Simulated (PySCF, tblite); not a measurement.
**C4H9SSe radical: geometry, infrared bands and EPR parameters**

Aim: predict the infrared bands and EPR parameters of C4H9SSe radical (`[CH2][C@@H](SC)[Se]C`).

The runs use tblite 0.8.0 and PySCF 2.14.0, with density-fitted response routines of our own; the level of theory stands in each step. All values are computed, except where a source is named. Atoms count from 0, in the outputs and in this text.

## (1) The molecule as given

15 atoms, charge 0, multiplicity 2; geometry from: force field or distance geometry start.

Bonds of the start (Å): C0–C1 1.51, C1–S2 1.82, S2–C3 1.82, C1–Se4 1.95, Se4–C5 1.94, C0–H6 1.11, C0–H7 1.11, C1–H8 1.12, C3–H9 1.10, C3–H10 1.12, C3–H11 1.12, C5–H12 1.11, C5–H13 1.12, C5–H14 1.12.

## (2) Optimising the geometry with GFN2-xTB

The job: settings as JSON, then the geometry in Å.

```
{"job": {"kind": "relax", "xc": "GFN2-xTB", "basis": "xTB"}, "charge": 0, "multiplicity": 2}
C     -0.951700     1.735600    -0.592300
C     -0.070100     0.570400    -0.227900
S     -0.848800    -1.006400    -0.714500
C     -2.048400    -1.042900     0.653100
Se     1.648200     0.740100    -1.131100
C      2.534600    -0.527800     0.040500
H     -0.506700     2.697000    -0.256000
H     -1.121200     1.777400    -1.684800
H      0.115400     0.576400     0.879600
H     -2.704300    -0.154300     0.643800
H     -2.684200    -1.957000     0.558700
H     -1.511300    -1.102300     1.631600
H      2.042300    -1.517600    -0.012800
H      3.604400    -0.629200    -0.268300
H      2.497300    -0.151600     1.091500
```

Started as:

```sh
> OMP_NUM_THREADS=1 python probes_run.py task.json out
```

This one command runs all jobs of the session in turn.

**Question.** This job is followed by: GFN2-xTB harmonic vibrations, gas phase; UKS B3LYP, def2-TZVP-core on Se, pcH-1 on C H S, non-relativistic, mean-field spin-orbit, GIAO. What will the session give for the following? strongest single infrared mode (GFN2-xTB); zero-point energy (GFN2-xTB); g(iso) (B3LYP); ⟨S²⟩; largest a(iso); potential on the surface of density 0.002 e/bohr³, 1st and 99th percentile.

**Answer**, as computed:

| quantity | value |
| --- | --- |
| strongest single infrared mode (GFN2-xTB) | 1525 cm⁻¹, 80 km/mol |
| zero-point energy (GFN2-xTB) | 72.1 kcal/mol |
| g(iso) (B3LYP) | 2.10662 |
| ⟨S²⟩ | 0.762 (exact 0.75) |
| largest a(iso) | 77Se on Se4, 136.9 MHz |
| potential on the surface of density 0.002 e/bohr³, 1st and 99th percentile | -1.26 V and 1.24 V |

Relaxing lowered the energy by 1.308 eV in 235 steps; the close pair that moved most is C1–Se4, from 1.949 to 3.220 Å. The frame itself reshapes: C1···Se4 goes from 1.95 to 3.22 Å. No mode is imaginary among the 39: a minimum at this level. The strongest single mode, at 1525 cm⁻¹, moves mainly C0 and C1. Unscaled tight-binding wavenumbers are off by several per cent, some by more. Its intensities can rank the bands wrongly. The structure rearranged or came apart on optimisation; the results belong to the end geometry, not to the formula as drawn. Se4 carries the largest spin population, 0.74 e. The isotropic g lies 104.3 ppt above the free-electron value. The hyperfine terms hold no scalar relativity, which the heavier nuclei need. These values are for one conformer; the search (at its own cheap level) found 2 more, at 0.00, 0.08 kcal/mol (those within 0.05 may be mirror or relabelled copies), and measured spectra average over such forms.

Wall times with 15 atoms in the input: PySCF, 1.7 min, on one thread of AMD EPYC 9B45. The hosts were shared with other jobs, which can slow a run.
